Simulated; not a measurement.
# Cs2GeS2: the cost of one run

Method: DFT PBE, scalar-relativistic, plane waves, PAW.

1 further run of the same task is left out (set aside as unsound or not needed). Runs told in other sessions of the task aren't counted.

## 1. The structure to begin with

Symmetry: P4/mbm, No. 127, tetragonal system. The conventional cell has a = 7.682 Å, b = 7.682 Å, c = 5.504 Å, α = 90.00°, β = 90.00°, γ = 90.00°. Cs (site symmetry m2m) is surrounded by 2 S at 3.26 Å and 1 Cs at 3.38 Å. Ge (site symmetry 4/m) is surrounded by 4 S at 2.81 Å. Around S (site symmetry m2m) lie 2 Ge at 2.81 Å and 2 Cs at 3.26 Å.

Coordinates:

```
CELL_PARAMETERS angstrom
7.68233 0.00000 0.00000
0.00000 7.68233 0.00000
0.00000 0.00000 5.50386
ATOMIC_POSITIONS crystal
Cs 0.34435 0.84435 0.50000
Cs 0.15565 0.34435 0.50000
Cs 0.84435 0.65565 0.50000
Cs 0.65565 0.15565 0.50000
Ge 0.50000 0.50000 0.00000
Ge 0.00000 0.00000 0.00000
S 0.81668 0.31668 0.00000
S 0.68332 0.81668 0.00000
S 0.18332 0.68332 0.00000
S 0.31668 0.18332 0.00000
```

It is the end of an earlier relaxation with the same method, from a database cell with other species swapped in; it needn't be the stable form of this composition. At a tolerance of 0.05 Å it has space group P4/mbm (No. 127); it has 32.48 Å³/atom, an uncorrected energy of -0.37 eV/atom over the elements.

## 2. Static run: bands, density of states and charges

input.yaml reads:

```yaml
crystal:
  lattice:
    - [7.6823294938, 0.0, 0.0]
    - [0.0, 7.6823294938, 0.0]
    - [0.0, 0.0, 5.5038627509]
  atoms:
    - { symbol: Cs, position: [0.3443529508, 0.8443529508, 0.5] }
    - { symbol: Cs, position: [0.1556470492, 0.3443529508, 0.5] }
    - { symbol: Cs, position: [0.8443529508, 0.6556470492, 0.5] }
    - { symbol: Cs, position: [0.6556470492, 0.1556470492, 0.5] }
    - { symbol: Ge, position: [0.5, 0.5, 0.0] }
    - { symbol: Ge, position: [0.0, 0.0, 0.0] }
    - { symbol: S, position: [0.8166833107, 0.3166833107, 0.0] }
    - { symbol: S, position: [0.6833166893, 0.8166833107, 0.0] }
    - { symbol: S, position: [0.1833166893, 0.6833166893, 0.0] }
    - { symbol: S, position: [0.3166833107, 0.1833166893, 0.0] }
basis:
  ecutwfc: 420
kpoints:
  mp_grid: { grid: [6, 6, 8] }
  band_path:
    path:
      - [[0.0, 0.0, 0.0], [0.0, 0.5, 0.0], [0.5, 0.5, 0.0], [0.0, 0.0, 0.0], [0.0, 0.0, 0.5], [0.0, 0.5, 0.5], [0.5, 0.5, 0.5], [0.0, 0.0, 0.5]]
      - [[0.0, 0.5, 0.0], [0.0, 0.5, 0.5]]
      - [[0.5, 0.5, 0.0], [0.5, 0.5, 0.5]]
    npoints: 14
hamiltonian:
  xc: pbe
scf:
  occupations: { method: gaussian, width: 0.1 }
  n_extra_bands: 25
output:
  forces: true
  stress: true
  eigenvalues: true
  populations: true
  dos: { projected: true, de: 0.02, nscf_kmesh: { grid: [8, 8, 10] } }
  bader: true
  write_density: true
  write_potential: true
  elf: true
  volumetric_format: npy
```

The run is started by

```sh
dft run input.yaml --threads 1 --pin off --max-ram 2560MiB --backend cpu --events-out ev --progress --plain --runs-dir out
```

**Question.** How long does this run take on 1 thread of Intel Xeon at 2.70GHz, shared host, and how much memory does it need?

About 5.6 min, with a peak of 1.8 GiB.
